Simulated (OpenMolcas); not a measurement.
**[VN4H12]3+ ([V(NH3)4]3+): a chain of runs**

We compute a series of 11 runs (ROHF/ANO-RCC-MB, CASSCF(2,5)/ANO-RCC-VDZ, CASPT2(2,5)/ANO-RCC-VDZ, PC-NEVPT2(2,5)/ANO-RCC-VDZ, MC-PDFT[trevPBE](2,5)/ANO-RCC-VDZ, SC-NEVPT2(2,5)/ANO-RCC-VDZ, CASPT2[IPEA 0.5](2,5)/ANO-RCC-VDZ) of H12N4V. 

Program for the calculation: OpenMolcas 26.06.

1 further run of the same task is left out (set aside as unsound or not needed).

### Step 1. The system as given

[VN4H12]3+ has 17 atoms, charge +3, and is taken as a triplet. SMILES: `[NH3]->[V+3](<-[NH3])(<-[NH3])<-[NH3]`. The shape comes from GFN2-xTB, which is rough for such elements, and wasn't checked as a minimum.

Bond lengths: V1–N2 1.982 Å, V1–N6 1.983 Å, V1–N10 1.983 Å, V1–N14 1.983 Å, N2–H3 1.035 Å, N2–H4 1.034 Å, N2–H5 1.034 Å, N6–H7 1.034 Å, N6–H8 1.034 Å, N6–H9 1.034 Å, N10–H11 1.034 Å, N10–H12 1.034 Å, N10–H13 1.034 Å, N14–H15 1.035 Å, N14–H16 1.034 Å, N14–H17 1.034 Å. Some angles: N2–V1–N6 109.7°, N2–V1–N10 110.6°, N2–V1–N14 110.1°, N6–V1–N10 108.8°, N6–V1–N14 109.4°, N10–V1–N14 108.3°, V1–N2–H3 113.5°, V1–N2–H4 113.2°, V1–N2–H5 113.0°, V1–N6–H7 113.3°.

### Step 2. The energy at ROHF/ANO-RCC-MB (DKH2) (run 1)

step1.input

```
* H12N4V Hartree-Fock

&GATEWAY
  Coord
  17
  angstrom
  V        0.000590      -0.000420       0.017700
  N        0.005990      -0.017600       1.999510
  H       -0.941900      -0.029930       2.413690
  H        0.477120       0.805430       2.412210
  H        0.491290      -0.841240       2.394710
  N        1.866130       0.010220      -0.654100
  H        1.929160       0.015930      -1.686270
  H        2.413780      -0.812050      -0.348660
  H        2.404940       0.835250      -0.340080
  N       -0.933330       1.610660      -0.663670
  H       -0.953950       1.661200      -1.696440
  H       -0.500410       2.496880      -0.353010
  H       -1.921930       1.665530      -0.364790
  N       -0.938910      -1.603460      -0.675590
  H       -1.921730      -1.666100      -0.358620
  H       -0.497560      -2.493420      -0.387890
  H       -0.979280      -1.636860      -1.708700
  Basis=ANO-RCC-MB
  Group=NoSym

&SEWARD

&SCF
  UHF
  Charge=3
  Spin=3
  PrOrbitals=1

&RASSCF
  FileOrb=$Project.UnaOrb
  Spin=3
  Nactel=2 0 0
  Inactive=29
  Ras2=2
  OutOrbitals=Canonical
  OrbListing=NoCore
```

Launch:

```bash
export MOLCAS_MEM=1860
pymolcas step1.input > step1.log
```

The log of the run:

```text
--- Start Module: gateway ---
[...]
--- Stop Module: gateway /rc=_RC_ALL_IS_WELL_ ---
[...]
      Basis functions           50
[...]
--- Start Module: scf ---
[...]
       Convergence after  19 Iterations
[...]
::    Total SCF energy                              -1171.7725786887
[...]
      Total spin, S                                     1.0052460611
[...]
--- Stop Module: scf /rc=_RC_ALL_IS_WELL_ ---
[...]
--- Start Module: rasscf ---
[...]
      Number of active orbitals                  2
[...]
      Spin quantum number                      1.0
[...]
      Active orbitals                            2
[...]
      Number of CSFs                             1
[...]
      Number of root(s) required                 1
[...]
      Convergence after  6 iterations
[...]
      printout of CI-coefficients larger than  0.05 for root  1
      energy=   -1171.770763
      conf/sym  11     Coeff  Weight
             1  uu   1.00000 1.00000
      Natural orbitals and occupation numbers for root  1
      sym 1:   1.000000   1.000000
      ************************************************************************************************************************
      *                                                    Final results                                                     *
[...]
::    RASSCF root number  1 Total energy:  -1171.77076255
[...]
      Total electronic charge=   60.000000
      Total            charge=    3.000000
[...]
      Dipole Moment (debye):
      Origin of the operator (angstrom)=    0.0002   -0.0002    0.0081
                   X=  8.3762E-04               Y=  6.7343E-04               Z= -2.1384E-02           Total=  2.1411E-02
      Center of Charge (angstrom)
[...]
--- Stop Module: rasscf /rc=_RC_ALL_IS_WELL_ ---
[...]
```

It took 9.3 s on 1 thread of Intel Xeon 6975P-C (Granite Rapids), shared host; peak memory 0.41 GiB.

### Step 3. The vertical excitations at CASSCF(2,5)/ANO-RCC-VDZ (DKH2, RICD fitting, 10 states averaged) (run 2)

step2.inp

```
&GATEWAY
 Coord
 17
 angstrom
 V        0.000590      -0.000420       0.017700
 N        0.005990      -0.017600       1.999510
 H       -0.941900      -0.029930       2.413690
 H        0.477120       0.805430       2.412210
 H        0.491290      -0.841240       2.394710
 N        1.866130       0.010220      -0.654100
 H        1.929160       0.015930      -1.686270
 H        2.413780      -0.812050      -0.348660
 H        2.404940       0.835250      -0.340080
 N       -0.933330       1.610660      -0.663670
 H       -0.953950       1.661200      -1.696440
 H       -0.500410       2.496880      -0.353010
 H       -1.921930       1.665530      -0.364790
 N       -0.938910      -1.603460      -0.675590
 H       -1.921730      -1.666100      -0.358620
 H       -0.497560      -2.493420      -0.387890
 H       -0.979280      -1.636860      -1.708700
 Basis=ANO-RCC-MB
 Group=NoSym

&SEWARD

&RASSCF
 FileOrb=$CurrDir/step1.RasOrb
 Spin=3
 Nactel=2 0 0
 Inactive=29
 Ras2=5
 CIRoot=10 10 1
 OrbListing=Nothing
>>> COPY $Project.RunFile RUNFIL1
>>> COPY $Project.RasOrb INPORB

&GATEWAY
 Coord
 17
 angstrom
 V        0.000590      -0.000420       0.017700
 N        0.005990      -0.017600       1.999510
 H       -0.941900      -0.029930       2.413690
 H        0.477120       0.805430       2.412210
 H        0.491290      -0.841240       2.394710
 N        1.866130       0.010220      -0.654100
 H        1.929160       0.015930      -1.686270
 H        2.413780      -0.812050      -0.348660
 H        2.404940       0.835250      -0.340080
 N       -0.933330       1.610660      -0.663670
 H       -0.953950       1.661200      -1.696440
 H       -0.500410       2.496880      -0.353010
 H       -1.921930       1.665530      -0.364790
 N       -0.938910      -1.603460      -0.675590
 H       -1.921730      -1.666100      -0.358620
 H       -0.497560      -2.493420      -0.387890
 H       -0.979280      -1.636860      -1.708700
 Basis=ANO-RCC-VDZ
 Group=NoSym
 RICD

&SEWARD
>>> COPY $Project.RunFile RUNFIL2

&EXPBAS

&RASSCF
 FileOrb=$Project.ExpOrb
 Spin=3
 Nactel=2 0 0
 Inactive=29
 Ras2=5
 CIRoot=10 10 1
 OrbListing=NoCore
 OrbAppear=Compact
```

Launch:

```bash
export MOLCAS_MEM=1860
pymolcas step2.inp > step2.log
```

The log of the run:

```text
--- Start Module: gateway ---
[...]
--- Stop Module: gateway /rc=_RC_ALL_IS_WELL_ ---
[...]
      Basis functions           50
[...]
      Number of active orbitals                  5
[...]
      Spin quantum number                      1.0
[...]
      Active orbitals                            5
[...]
      Number of CSFs                            10
[...]
      Number of root(s) required                10
[...]
      Convergence after  9 iterations
[...]
      printout of CI-coefficients larger than  0.05 for root  1
      energy=   -1171.769686
      conf/sym  11111     Coeff  Weight
             1  uu000   0.18341 0.03364
             2  u0u00  -0.25173 0.06337
             3  u00u0   0.27831 0.07745
             4  u000u   0.57978 0.33615
             5  0uu00   0.26450 0.06996
             6  0u0u0  -0.29620 0.08773
[...]
      Natural orbitals and occupation numbers for root  1
      sym 1:   0.000006   0.999994  -0.000000   0.000006   0.999994
      Natural orbitals and occupation numbers for root  2
      sym 1:   0.000000   0.968064   0.968064   0.031936   0.031936
      Natural orbitals and occupation numbers for root  3
      sym 1:   0.069753   0.000000   0.930247   0.069753   0.930247
[...]
::    RASSCF root number  1 Total energy:  -1171.76968648
::    RASSCF root number  2 Total energy:  -1171.71321723
[...]
      Basis functions           87
[...]
      Convergence after 11 iterations
[...]
      Natural orbitals and occupation numbers for root  7
      sym 1:   0.098152   0.901848   0.901848  -0.000000   0.098152
      Natural orbitals and occupation numbers for root  8
      sym 1:   0.953416   0.046584   0.000000   0.046584   0.953416
      Natural orbitals and occupation numbers for root  9
      sym 1:   0.916446   0.083554  -0.000000   0.916446   0.083554
      Natural orbitals and occupation numbers for root 10
      sym 1:  -0.000000   0.110371   0.889629   0.889629   0.110371
      ************************************************************************************************************************
      *                                                    Final results                                                     *
[...]
::    RASSCF root number  7 Total energy:  -1171.97197184
::    RASSCF root number  8 Total energy:  -1171.92499776
::    RASSCF root number  9 Total energy:  -1171.92377199
::    RASSCF root number 10 Total energy:  -1171.92372651
[...]
      Dipole Moment (debye):
      Origin of the operator (angstrom)=    0.0002   -0.0002    0.0081
                   X=  1.3619E-01               Y= -1.3803E-01               Z= -1.6964E-01           Total=  2.5764E-01
      Center of Charge (angstrom)
[...]
```

Wall time 19 s (1 thread of Intel Xeon 6975P-C (Granite Rapids), shared host); peak memory 0.41 GiB.

The roots found:

| excited state | energy (eV) |
| --- | --- |
| 1 | 1.307 |
| 2 | 1.323 |
| 3 | 1.342 |
| 4 | 2.106 |
| 5 | 2.109 |
| 6 | 2.174 |
| 7 | 3.453 |
| 8 | 3.486 |
| 9 | 3.487 |

Runs 3 to 6 aren't shown in full; the table further down has their settings and results.

### Step 4. The singlet: a single-point energy at CASPT2(2,5)/ANO-RCC-VDZ (DKH2, RICD fitting, ipea shift 0.25 Eh, pt2 variant SS) (run 7)

step7.input

```
* H12N4V CASPT2

&GATEWAY
 COORD
 17
 angstrom
 V        0.000590      -0.000420       0.017700
 N        0.005990      -0.017600       1.999510
 H       -0.941900      -0.029930       2.413690
 H        0.477120       0.805430       2.412210
 H        0.491290      -0.841240       2.394710
 N        1.866130       0.010220      -0.654100
 H        1.929160       0.015930      -1.686270
 H        2.413780      -0.812050      -0.348660
 H        2.404940       0.835250      -0.340080
 N       -0.933330       1.610660      -0.663670
 H       -0.953950       1.661200      -1.696440
 H       -0.500410       2.496880      -0.353010
 H       -1.921930       1.665530      -0.364790
 N       -0.938910      -1.603460      -0.675590
 H       -1.921730      -1.666100      -0.358620
 H       -0.497560      -2.493420      -0.387890
 H       -0.979280      -1.636860      -1.708700
 BASIS = ANO-RCC-VDZ
 GROUP = NoSym
 RICD

&SEWARD

&RASSCF
 FILEORB = $CurrDir/step2.RasOrb
 SPIN = 1
 NACTEL = 2 0 0
 INACTIVE = 29
 RAS2 = 5
 ORBLISTING = NoCore
 ORBAPPEAR = Compact

&CASPT2
 IMAGINARY = 0.2
```

Launch:

```bash
export MOLCAS_MEM=1860
pymolcas step7.input > step7.log
```

The log of the run:

```text
--- Start Module: gateway ---
[...]
--- Stop Module: gateway /rc=_RC_ALL_IS_WELL_ ---
[...]
      Basis functions           87
[...]
--- Start Module: rasscf ---
[...]
      Number of active orbitals                  5
[...]
      Spin quantum number                      0.0
[...]
      Active orbitals                            5
[...]
      Number of CSFs                            15
[...]
      Number of root(s) required                 1
[...]
      Convergence after 88 iterations
[...]
      printout of CI-coefficients larger than  0.05 for root  1
      energy=   -1171.992137
      conf/sym  11111     Coeff  Weight
             1  20000   0.13461 0.01812
             3  02000   0.63934 0.40875
            10  00200  -0.09242 0.00854
            12  00020  -0.75053 0.56330
      Natural orbitals and occupation numbers for root  1
      sym 1:   0.036240   0.817501   0.017085   1.126593   0.002582
      ************************************************************************************************************************
      *                                                    Final results                                                     *
[...]
::    RASSCF root number  1 Total energy:  -1171.99213662
[...]
      Total electronic charge=   60.000000
      Total            charge=    3.000000
[...]
      Dipole Moment (debye):
      Origin of the operator (angstrom)=    0.0002   -0.0002    0.0081
                   X=  2.9440E-06               Y= -6.2155E-04               Z= -2.6274E-02           Total=  2.6282E-02
      Center of Charge (angstrom)
[...]
--- Stop Module: rasscf /rc=_RC_ALL_IS_WELL_ ---
[...]
--- Start Module: caspt2 ---
[...]
      E2 (Variational):          -0.6713504080
      Total energy:           -1172.6634870250
[...]
      Reference weight:           0.82574
[...]
::    CASPT2 Root  1     Total energy:  -1172.66348702
[...]
--- Stop Module: caspt2 /rc=_RC_ALL_IS_WELL_ ---
[...]
```

Run time: 15 s. Hardware: 1 thread of Intel Xeon 6975P-C (Granite Rapids), shared host; peak memory 0.16 GiB.

Runs 8 to 10 aren't shown in full; the table further down has their settings and results.

### Step 5. The excited states at CASPT2[IPEA 0.5](2,5)/ANO-RCC-VDZ (DKH2, RICD fitting, fock type G1, ipea shift 0.5 Eh, pt2 variant RMS, 10 states averaged) (run 11)

step11.input

```
&GATEWAY
 Coord
 17
 angstrom
 V        0.000590      -0.000420       0.017700
 N        0.005990      -0.017600       1.999510
 H       -0.941900      -0.029930       2.413690
 H        0.477120       0.805430       2.412210
 H        0.491290      -0.841240       2.394710
 N        1.866130       0.010220      -0.654100
 H        1.929160       0.015930      -1.686270
 H        2.413780      -0.812050      -0.348660
 H        2.404940       0.835250      -0.340080
 N       -0.933330       1.610660      -0.663670
 H       -0.953950       1.661200      -1.696440
 H       -0.500410       2.496880      -0.353010
 H       -1.921930       1.665530      -0.364790
 N       -0.938910      -1.603460      -0.675590
 H       -1.921730      -1.666100      -0.358620
 H       -0.497560      -2.493420      -0.387890
 H       -0.979280      -1.636860      -1.708700
 Basis = ANO-RCC-VDZ
 Group = NoSym
 RICD

&SEWARD

&RASSCF
 FileOrb = $CurrDir/step2.RasOrb
 Spin = 3
 Nactel = 2 0 0
 Inactive = 29
 Ras2 = 5
 CIRoot = 10 10 1
 OrbListing = NoCore
 OrbAppear = Compact

&CASPT2
 RMultistate = all
 IPEA = 0.5
 Imaginary = 0.2
 FockType = G1
```

Launch:

```bash
export MOLCAS_MEM=1860
pymolcas step11.input > step11.log
```

The log of the run:

```text
--- Start Module: gateway ---
[...]
--- Start Module: seward ---
[...]
      Basis functions           87
[...]
      Number of active orbitals                  5
[...]
      Spin quantum number                      1.0
[...]
      Active orbitals                            5
[...]
      Number of CSFs                            10
[...]
      Number of root(s) required                10
[...]
      Convergence after  4 iterations
[...]
      printout of CI-coefficients larger than  0.05 for root  1
      energy=   -1172.051876
      conf/sym  11111     Coeff  Weight
             1  uu000   0.16781 0.02816
             2  u0u00  -0.29526 0.08718
             3  u00u0   0.41181 0.16959
             4  u000u   0.06812 0.00464
             5  0uu00   0.23364 0.05459
             6  0u0u0  -0.61008 0.37219
[...]
      Natural orbitals and occupation numbers for root  1
      sym 1:  -0.000000   0.999991   0.000009   0.999991   0.000009
      Natural orbitals and occupation numbers for root  2
      sym 1:   0.024015  -0.000000   0.975985   0.975985   0.024015
      Natural orbitals and occupation numbers for root  3
      sym 1:   0.950148   0.049852   0.000000   0.950148   0.049852
[...]
      Natural orbitals and occupation numbers for root  7
      sym 1:  -0.000000   0.901847   0.098153   0.901847   0.098153
      Natural orbitals and occupation numbers for root  8
      sym 1:  -0.000000   0.046584   0.953416   0.046584   0.953416
      Natural orbitals and occupation numbers for root  9
      sym 1:   0.916446   0.083554   0.000000   0.083554   0.916446
      Natural orbitals and occupation numbers for root 10
      sym 1:   0.889629   0.889629   0.000000   0.110371   0.110371
      ************************************************************************************************************************
      *                                                    Final results                                                     *
[...]
::    RASSCF root number  1 Total energy:  -1172.05187614
::    RASSCF root number  2 Total energy:  -1172.00384634
[...]
      Dipole Moment (debye):
      Origin of the operator (angstrom)=    0.0002   -0.0002    0.0081
                   X= -1.6622E-01               Y=  6.8890E-02               Z=  1.0390E-01           Total=  2.0777E-01
      Center of Charge (angstrom)
[...]
      Total electronic charge=   60.000000
      Total            charge=
[...]
::    RMS-CASPT2 Root  7     Total energy:  -1172.64786217
::    RMS-CASPT2 Root  8     Total energy:  -1172.60493930
::    RMS-CASPT2 Root  9     Total energy:  -1172.60378870
::    RMS-CASPT2 Root 10     Total energy:  -1172.60362127
[...]
```

It took 20 s on 1 thread of Intel Xeon 6975P-C (Granite Rapids), shared host; peak memory 0.16 GiB.

The roots found:

```
excited state  energy (eV)
            1        1.274
            2        1.280
            3        1.317
            4        2.000
            5        2.016
            6        2.071
            7        3.239
            8        3.270
            9        3.274
```

### Step 6. The series

```
run                                                                                                                         level  integral approximation       task     partner   energy (Eh)  wall time
  1                                                                                                        ROHF/ANO-RCC-MB (DKH2)                    none     energy        base  -1171.770763      9.3 s
  2                                                              CASSCF(2,5)/ANO-RCC-VDZ (DKH2, RICD fitting, 10 states averaged)                    RICD    excited        base  -1172.051876       19 s
  3     CASSCF(2,5)/ANO-RCC-VDZ (DKH2, RICD fitting, multiplet size 3, 10 states averaged, second multiplicity 1, second roots 5)                    RICD  magnetism        base  -1172.051876       12 s
  4        CASPT2(2,5)/ANO-RCC-VDZ (DKH2, RICD fitting, ipea shift 0.25 Eh, multiplet size 3, pt2 variant MS, 10 states averaged)                    RICD  magnetism        base  -1172.719576       29 s
  5                                 PC-NEVPT2(2,5)/ANO-RCC-VDZ (DKH2, RICD fitting, pt2 variant QD-PC-NEVPT2, 10 states averaged)                    RICD    excited        base  -1172.710590       13 s
  6                                                    MC-PDFT[trevPBE](2,5)/ANO-RCC-VDZ (DKH2, RICD fitting, 10 states averaged)                    RICD    excited        base  -1174.366827       21 s
  7                                              CASPT2(2,5)/ANO-RCC-VDZ (DKH2, RICD fitting, ipea shift 0.25 Eh, pt2 variant SS)                    RICD     energy  other spin  -1172.663487       15 s
  8                                                        SC-NEVPT2(2,5)/ANO-RCC-VDZ (DKH2, RICD fitting, pt2 variant SC-NEVPT2)                    RICD     energy  other spin  -1172.654195       14 s
  9                                              CASPT2(2,5)/ANO-RCC-VDZ (DKH2, RICD fitting, ipea shift 0.25 Eh, pt2 variant SS)                    RICD     energy        base  -1172.717149      6.3 s
 10                                                        SC-NEVPT2(2,5)/ANO-RCC-VDZ (DKH2, RICD fitting, pt2 variant SC-NEVPT2)                    RICD     energy        base  -1172.707629      5.7 s
 11  CASPT2[IPEA 0.5](2,5)/ANO-RCC-VDZ (DKH2, RICD fitting, fock type G1, ipea shift 0.5 Eh, pt2 variant RMS, 10 states averaged)                    RICD    excited        base  -1172.723953       20 s
```

### Step 7. What came out

| quantity | value |
| --- | --- |
| run 11, CASPT2[IPEA 0.5](2,5)/ANO-RCC-VDZ: energy of the lowest of 10 roots | -1172.72395 Eh |
| run 11, CASPT2[IPEA 0.5](2,5)/ANO-RCC-VDZ: lowest excitation energy within this active space | 1.27 eV |
| vertical energy of the singlet above the triplet, CASPT2(2,5)/ANO-RCC-VDZ | 1.460 eV |
| vertical energy of the singlet above the triplet, SC-NEVPT2(2,5)/ANO-RCC-VDZ | 1.454 eV |

In words: At CASPT2(2,5)/ANO-RCC-VDZ: at this shape the singlet lies 1.46 eV (141 kJ/mol) above the triplet. At SC-NEVPT2(2,5)/ANO-RCC-VDZ: at this shape the singlet lies 1.45 eV (34 kcal/mol) above the triplet. In run 1 the basis is minimal, so the values are rough. All runs together took 2.7 min, the longest 29 s.
